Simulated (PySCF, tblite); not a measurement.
# C4H10FGaO: geometry, infrared bands and NMR shifts

Aim: predict the infrared bands and NMR shifts of C4H10FGaO (`CC(C)C[O][GaH][F]`).

Computed with tblite 0.8.0 and PySCF 2.14.0, with density-fitted response routines of our own, on a single molecule in the gas phase. Atoms count from 0, in the outputs and in this text.

## 1. Starting geometry

17 atoms, charge 0, multiplicity 1; geometry from: force field or distance geometry start.

Bonds of the start (Å): C0–C1 1.51, C1–C2 1.49, C1–C3 1.52, C3–O4 1.37, O4–Ga5 1.81, Ga5–F6 1.97, C0–H7 1.11, C0–H8 1.11, C0–H9 1.10, C1–H10 1.11, C2–H11 1.12, C2–H12 1.10, C2–H13 1.12, C3–H14 1.08, C3–H15 1.15, Ga5–H16 1.50.

## 2. Relaxing the molecule with GFN2-xTB

Job settings and geometry (Å):

```
{"job": {"kind": "relax", "xc": "GFN2-xTB", "basis": "xTB"}, "charge": 0, "multiplicity": 1}
C     -1.742100    -1.018400     0.251500
C     -0.861600     0.191500     0.428800
C     -1.037600     1.180000    -0.676300
C      0.562900    -0.333000     0.496000
O      1.408500     0.731900     0.682100
Ga     3.042300    -0.054400     0.731000
F      4.099800     1.610300     0.697500
H     -1.270500    -1.615500    -0.561400
H     -2.750800    -0.658600    -0.028800
H     -1.724500    -1.625400     1.167600
H     -1.121100     0.701400     1.383000
H     -2.071500     1.602400    -0.567300
H     -0.299800     1.981100    -0.540000
H     -0.998900     0.722800    -1.701200
H      0.827100    -0.995600    -0.315200
H      0.599700    -0.950900     1.459900
H      3.331000    -1.457500     0.276100
```

Command:

```sh
$ OMP_NUM_THREADS=1 python probes_run.py task.json out
```

The driver reads the jobs from task.json and runs them one after another.

The log of the run:

```text
step      E/eV     max force
  0    -645.22747    2.960
  1    -645.56525    2.161
  2    -645.77470    1.079
  3    -645.85634    0.800
  4    -645.90927    0.778
  5    -645.96106    0.782
  6    -646.00166    0.642
  7    -646.03089    0.521
  8    -646.05680    0.534
  9    -646.07998    0.463
 10    -646.10089    0.475
 11    -646.11850    0.311
 12    -646.13028    0.385
 13    -646.14012    0.399
 14    -646.15334    0.417
 15    -646.16845    0.425
 16    -646.17867    0.259
 17    -646.18343    0.149
 18    -646.18604    0.142
 19    -646.18861    0.186
 20    -646.19169    0.194
 21    -646.19457    0.175
 22    -646.19725    0.127
 23    -646.20014    0.173
 24    -646.20318    0.210
 25    -646.20633    0.219
 26    -646.21010    0.234
 27    -646.21527    0.288
 28    -646.22277    0.367
 29    -646.23350    0.393
 30    -646.24616    0.281
 31    -646.25716    0.319
 32    -646.26609    0.316
 33    -646.27442    0.259
 34    -646.28131    0.300
 35    -646.28756    0.268
 36    -646.29410    0.253
 37    -646.30153    0.307
 38    -646.30926    0.272
 39    -646.30903    0.293
 40    -646.31912    0.204
 41    -646.32260    0.171
 42    -646.32910    0.129
 43    -646.33509    0.137
 44    -646.33730    0.123
 45    -646.34238    0.124
 46    -646.34503    0.106
 47    -646.34721    0.080
 48    -646.34849    0.084
 49    -646.34986    0.094
 50    -646.35158    0.100
 51    -646.35377    0.121
 52    -646.35598    0.114
 53    -646.35775    0.109
 54    -646.35913    0.077
 55    -646.36022    0.074
 56    -646.36118    0.062
 57    -646.36196    0.058
 58    -646.36268    0.054
 59    -646.36335    0.055
 60    -646.36401    0.051
 61    -646.36466    0.059
 62    -646.36537    0.075
 63    -646.36628    0.088
 64    -646.36755    0.094
 65    -646.36921    0.089
 66    -646.37109    0.090
 67    -646.37301    0.075
 68    -646.37486    0.077
 69    -646.37648    0.095
 70    -646.37770    0.104
 71    -646.37865    0.092
 72    -646.37921    0.069
 73    -646.37993    0.054
 74    -646.38036    0.048
 75    -646.38085    0.033
 76    -646.38108    0.042
 77    -646.38134    0.035
 78    -646.38149    0.031
 79    -646.38160    0.027
 80    -646.38178    0.029
 81    -646.38204    0.034
 82    -646.38231    0.031
 83    -646.38251    0.026
 84    -646.38264    0.022
 85    -646.38272    0.021
 86    -646.38280    0.021
 87    -646.38289    0.022
 88    -646.38302    0.027
 89    -646.38334    0.050
 90    -646.38142    0.309
 91    -646.38387    0.134
 92    -646.38473    0.088
 93    -646.38713    0.200
 94    -646.38005    0.510
 95    -646.39097    0.215
 96    -646.39466    0.181
 97    -646.41476    0.223
 98    -646.42250    0.347
 99    -646.44142    0.221
100    -646.45882    0.300
101    -646.47563    0.359
102    -646.49058    0.300
103    -646.50271    0.297
104    -646.51275    0.157
105    -646.51574    0.135
106    -646.51916    0.114
107    -646.52209    0.086
108    -646.52293    0.114
109    -646.52375    0.051
110    -646.52430    0.047
111    -646.52480    0.046
112    -646.52524    0.044
113    -646.52576    0.046
114    -646.52636    0.052
115    -646.52710    0.064
116    -646.52791    0.062
117    -646.52881    0.071
118    -646.52975    0.073
119    -646.53070    0.080
120    -646.53173    0.076
121    -646.53279    0.071
122    -646.53374    0.056
123    -646.53446    0.051
124    -646.53499    0.051
125    -646.53545    0.049
126    -646.53605    0.060
127    -646.53703    0.085
128    -646.53858    0.116
129    -646.54061    0.113
130    -646.54254    0.093
131    -646.54364    0.116
132    -646.54519    0.077
133    -646.54628    0.055
134    -646.54801    0.084
135    -646.54890    0.075
136    -646.54961    0.070
137    -646.55003    0.040
138    -646.55031    0.028
139    -646.55052    0.033
140    -646.55063    0.023
141    -646.55073    0.022
142    -646.55082    0.020
143    -646.55092    0.019
144    -646.55104    0.025
145    -646.55120    0.030
146    -646.55139    0.034
147    -646.55159    0.028
148    -646.55174    0.027
149    -646.55184    0.020
150    -646.55192    0.021
151    -646.55200    0.016
152    -646.55209    0.020
153    -646.55216    0.021
154    -646.55222    0.016
155    -646.55226    0.014
156    -646.55230    0.014
157    -646.55234    0.018
158    -646.55239    0.019
159    -646.55246    0.019
160    -646.55251    0.018
161    -646.55256    0.016
162    -646.55260    0.013
163    -646.55263    0.009
```

Relaxation path: (not every step is listed)

| step | energy from step 0 (eV) | largest force (eV/Å) |
| --- | --- | --- |
| 0 | 0.0000 | 2.9602 |
| 1 | -0.3378 | 2.1614 |
| 2 | -0.5472 | 1.0791 |
| 3 | -0.6289 | 0.8002 |
| 4 | -0.6818 | 0.7780 |
| 5 | -0.7336 | 0.7816 |
| 6 | -0.7742 | 0.6418 |
| 7 | -0.8034 | 0.5209 |
| 8 | -0.8293 | 0.5338 |
| 23 | -0.9727 | 0.1732 |
| 38 | -1.0818 | 0.2722 |
| 53 | -1.1303 | 0.1093 |
| 68 | -1.1474 | 0.0773 |
| 83 | -1.1550 | 0.0257 |
| 98 | -1.1950 | 0.3473 |
| 113 | -1.2983 | 0.0461 |
| 128 | -1.3111 | 0.1161 |
| 143 | -1.3234 | 0.0191 |
| 158 | -1.3249 | 0.0194 |
| 159 | -1.3250 | 0.0188 |
| 160 | -1.3250 | 0.0185 |
| 161 | -1.3251 | 0.0156 |
| 162 | -1.3251 | 0.0134 |
| 163 | -1.3252 | 0.0090 |

Close pairs (by a distance rule), those that changed most:

| bond | before (Å) | after (Å) | change (Å) |
| --- | --- | --- | --- |
| Ga5–F6 | 1.972 | 1.751 | -0.222 |
| O4–Ga5 | 1.814 | 1.727 | -0.087 |
| C3–H15 | 1.146 | 1.097 | -0.049 |
| C3–O4 | 1.372 | 1.410 | +0.037 |
| C2–H11 | 1.122 | 1.088 | -0.035 |
| C2–H13 | 1.123 | 1.089 | -0.034 |
| C1–C2 | 1.493 | 1.525 | +0.032 |
| C0–H7 | 1.113 | 1.088 | -0.025 |

The final coordinates are the input of the step that follows.

## 3. Vibrational analysis with GFN2-xTB

Job settings and geometry (Å):

```
{"job": {"kind": "ir", "xc": "GFN2-xTB", "basis": "xTB"}, "charge": 0, "multiplicity": 1}
C     -1.985579    -0.540556     0.592407
C     -0.568064    -0.012840     0.396687
C     -0.493581     0.907325    -0.816735
C      0.421420    -1.178918     0.252050
O      1.767321    -0.766776     0.325683
Ga     2.709701     0.649342     0.624587
F      2.141699     2.226436     1.129790
H     -2.296497    -1.117884    -0.275738
H     -2.680959     0.284313     0.724217
H     -2.043345    -1.180594     1.469573
H     -0.262303     0.555410     1.288795
H     -1.132722     1.776023    -0.676476
H      0.534087     1.263774    -0.963977
H     -0.808218     0.379708    -1.715446
H      0.270587    -1.676813    -0.714009
H      0.245594    -1.907407     1.053159
H      4.173861     0.351487     0.488804
```

The log of the run:

```text
mode    cm-1     km/mol
  1      47.1      4.68
  2      63.9      1.96
  3      89.0      2.71
  4     138.4     32.71
  5     182.2     15.39
  6     202.7      2.99
  7     231.7      3.06
  8     282.4     11.17
  9     304.6     32.37
 10     347.5      4.38
 11     425.5      8.24
 12     431.9      8.50
 13     456.9     14.85
 14     491.1    130.75
 15     547.0     24.09
 16     863.6      6.40
 17     922.1      4.50
 18     944.5      1.43
 19     971.5      3.51
 20     989.0      2.36
 21    1082.9    131.46
 22    1148.5      2.02
 23    1153.0      1.39
 24    1178.3      2.17
 25    1230.9      3.13
 26    1286.1      5.57
 27    1322.5      3.20
 28    1336.5      1.26
 29    1399.8      6.07
 30    1417.0      4.35
 31    1468.9      2.29
 32    1474.9      3.32
 33    1483.5      0.11
 34    1499.0      2.75
 35    1501.4      4.89
 36    1920.0    132.16
 37    2864.9     30.13
 38    2889.4     61.02
 39    2901.2     35.32
 40    2904.1    117.95
 41    3022.8     17.20
 42    3033.1     54.51
 43    3034.9      5.03
 44    3039.1     43.62
 45    3046.8     30.02
```

Which atoms move in the most intense modes:

| cm⁻¹ | km/mol | atoms |
| --- | --- | --- |
| 491 | 130.8 | Ga5 26 %, O4 25 %, H16 24 %, F6 17 % |
| 1083 | 131.5 | C3 47 %, O4 45 % |
| 1920 | 132.2 | H16 99 % |
| 2889 | 61.0 | H15 48 %, H14 40 % |
| 2901 | 35.3 | H14 48 %, H15 41 % |
| 2904 | 118.0 | H12 87 % |
| 3033 | 54.5 | H7 76 % |
| 3039 | 43.6 | H9 70 %, H11 13 % |

## 4. NMR shieldings: PBE0/pcSseg-1

Same as in step 3 but for these lines:

```diff
@@ -1,2 +1,2 @@
-{"job": {"kind": "ir", "xc": "GFN2-xTB", "basis": "xTB"}, "charge": 0, "multiplicity": 1}
+{"job": {"kind": "nmr", "xc": "PBE0", "basis": "pcSseg-1"}, "charge": 0, "multiplicity": 1}
 C     -1.985579    -0.540556     0.592407
```

With the program's defaults for keys left out, this is: GIAO PBE0/pcSseg-1 NMR shielding, non-relativistic, gas phase.

The log of the run:

```text
coarse grid: 63336 points
cycle   1  E = -2257.3276748493  dE =  5.542e-02  |g| = 1.352e+00  |ddm| = 3.645e+00
cycle   2  E = -2256.7801663025  dE =  5.475e-01  |g| = 2.233e+00  |ddm| = 2.044e+00
cycle   3  E = -2257.5444424174  dE = -7.643e-01  |g| = 3.114e-01  |ddm| = 1.518e+00
cycle   4  E = -2257.5606103746  dE = -1.617e-02  |g| = 1.128e-01  |ddm| = 2.667e-01
cycle   5  E = -2257.5623200309  dE = -1.710e-03  |g| = 4.177e-02  |ddm| = 8.978e-02
cycle   6  E = -2257.5625858343  dE = -2.658e-04  |g| = 7.755e-03  |ddm| = 2.512e-02
cycle   7  E = -2257.5625952645  dE = -9.430e-06  |g| = 1.461e-03  |ddm| = 6.111e-03
final grid: 134656 points
cycle   8  E = -2257.5626425228  dE =  3.110e-08  |g| = 1.890e-03  |ddm| = 3.380e-03
cycle   9  E = -2257.5626419420  dE =  5.808e-07  |g| = 2.633e-03  |ddm| = 3.024e-03
cycle  10  E = -2257.5626431688  dE = -1.227e-06  |g| = 2.825e-04  |ddm| = 1.732e-03
cycle  11  E = -2257.5626431830  dE = -1.421e-08  |g| = 3.991e-05  |ddm| = 2.020e-04
cycle  12  E = -2257.5626431832  dE = -2.419e-10  |g| = 1.341e-05  |ddm| = 3.691e-05
converged SCF energy = -2257.5626431832

GIAO shielding tensors (ppm)
atom      isotropic    diamagn.    paramagn.     s11        s22        s33       span
  0 C      166.650     246.531     -79.881    149.797    160.229    189.925     40.127
  1 C      147.439     250.915    -103.476    128.427    153.142    160.748     32.321
  2 C      164.735     250.300     -85.565    148.718    161.965    183.523     34.805
  3 C      105.987     244.496    -138.509     77.709     95.172    145.080     67.372
  4 O      234.177     398.052    -163.875    167.706    234.483    300.342    132.637
  5 Ga    1508.548    2639.974   -1131.427   1261.652   1566.048   1697.943    436.291
  6 F      318.658     476.710    -158.052    185.092    367.162    403.719    218.626
  7 H       31.150      30.272       0.878     27.364     28.948     37.138      9.773
  8 H       30.556      29.677       0.879     26.080     28.218     37.369     11.289
  9 H       30.665      29.792       0.873     25.915     28.338     37.741     11.827
 10 H       29.946      34.548      -4.602     25.471     30.611     33.756      8.285
 11 H       30.407      31.556      -1.149     26.836     27.551     36.833      9.997
 12 H       30.004      33.165      -3.160     24.378     30.907     34.728     10.351
 13 H       31.206      32.069      -0.863     27.786     28.463     37.370      9.584
 14 H       28.033      30.939      -2.906     23.380     28.164     32.555      9.175
 15 H       27.421      30.575      -3.154     21.787     28.638     31.838     10.051
 16 H       26.998      27.608      -0.610     19.658     20.790     40.545     20.887
```

Run time: 61 s. Hardware: 1 thread of Arm Neoverse N1, shared host; peak memory 0.9 GiB.

Shifts follow as δ = σ(reference) − σ, with reference shieldings (ppm) from runs at the same level and on the same kind of geometry: 1H TMS 31.72, 13C TMS 186.9, 19F CFCl3 170.9, 17O H2O 336.1. The references are single molecules in the gas phase, so shifts against H2O, NH3, PH3, H3PO4 or CFCl3 are not on the usual liquid scales and can be off by tens of ppm. Atoms listed in one row are averaged.

| atoms | environment | σ (ppm) | δ (ppm) |
| --- | --- | --- | --- |
| C3 | sp3 CH2 bonded to O | 106.0 | 80.9 |
| C1 | sp3 CH | 147.4 | 39.5 |
| C0, C2 | methyl carbon | 165.7 | 21.2 |
| H16 | hydrogen on a Ga bonded to F, O | 27.00 | 4.72 |
| H14, H15 | hydrogen on an sp3 CH2 bonded to O | 27.73 | 3.99 |
| H10 | hydrogen on an sp3 CH | 29.95 | 1.77 |
| H7, H8, H9, H11, H12, H13 | hydrogen on a methyl carbon | 30.66 | 1.05 |
| O4 | oxygen bonded to C, Ga | 234.2 | 101.9 |
| Ga5 | Ga bonded to F, O, H | 1509 | – |
| F6 | fluorine bonded to Ga | 318.7 | -147.7 |

Charges from the same density, by scheme (e):

| atoms | Mulliken | IAO | Hirshfeld | ESP fit |
| --- | --- | --- | --- | --- |
| C0, C2 | -0.21 | -0.41 | -0.12 | -0.64 |
| C1 | -0.49 | -0.10 | -0.03 | 0.41 |
| C3 | 0.22 | -0.04 | 0.00 | 0.18 |
| O4 | -0.74 | -0.60 | -0.28 | -0.66 |
| Ga5 | 0.99 | 1.03 | 0.59 | 1.03 |
| F6 | -0.50 | -0.54 | -0.31 | -0.47 |

Mayer bond orders: C0–C1 1.04, C1–C2 1.02, C1–C3 0.99, C3–O4 0.88, O4–Ga5 0.91, Ga5–F6 0.81.

## 5. Summary of results

| quantity | value |
| --- | --- |
| strongest single infrared mode (GFN2-xTB) | 1920 cm⁻¹, 132 km/mol |
| zero-point energy (GFN2-xTB) | 82.3 kcal/mol |
| 13C shifts against TMS (PBE0/pcSseg-1, means over atoms taken as alike) | 80.9, 39.5, 21.2 ppm |
| 1H shifts against TMS (PBE0/pcSseg-1, means over atoms taken as alike) | 4.72, 3.99, 1.77, 1.05 ppm |
| 17O shifts against H2O (PBE0/pcSseg-1) | 101.9 ppm |
| 19F shifts against CFCl3 (PBE0/pcSseg-1) | -147.7 ppm |
| shieldings of Ga (PBE0/pcSseg-1) | Ga5 1508.5 ppm |

**Reading.** Over 163 steps the energy fell by 1.325 eV; of the close pairs, Ga5–F6 changed most, 1.972 to 1.751 Å. All 45 modes are real, so the xTB geometry is a minimum. The strongest single mode, at 1920 cm⁻¹, moves mainly H16. GFN2-xTB is a fitted tight-binding method: band positions and strengths are rough. Its intensities can rank the bands wrongly. The most deshielded carbon is C3 (sp3 CH2 bonded to O), at 80.9 ppm: deshielded by the electronegative neighbour. At PBE0/pcSseg-1: The largest span, 436 ppm, is at Ga5, where the paramagnetic term is -1131 ppm. Spin-orbit coupling is left out, which matters for shieldings and couplings at and beside the heavy atoms.
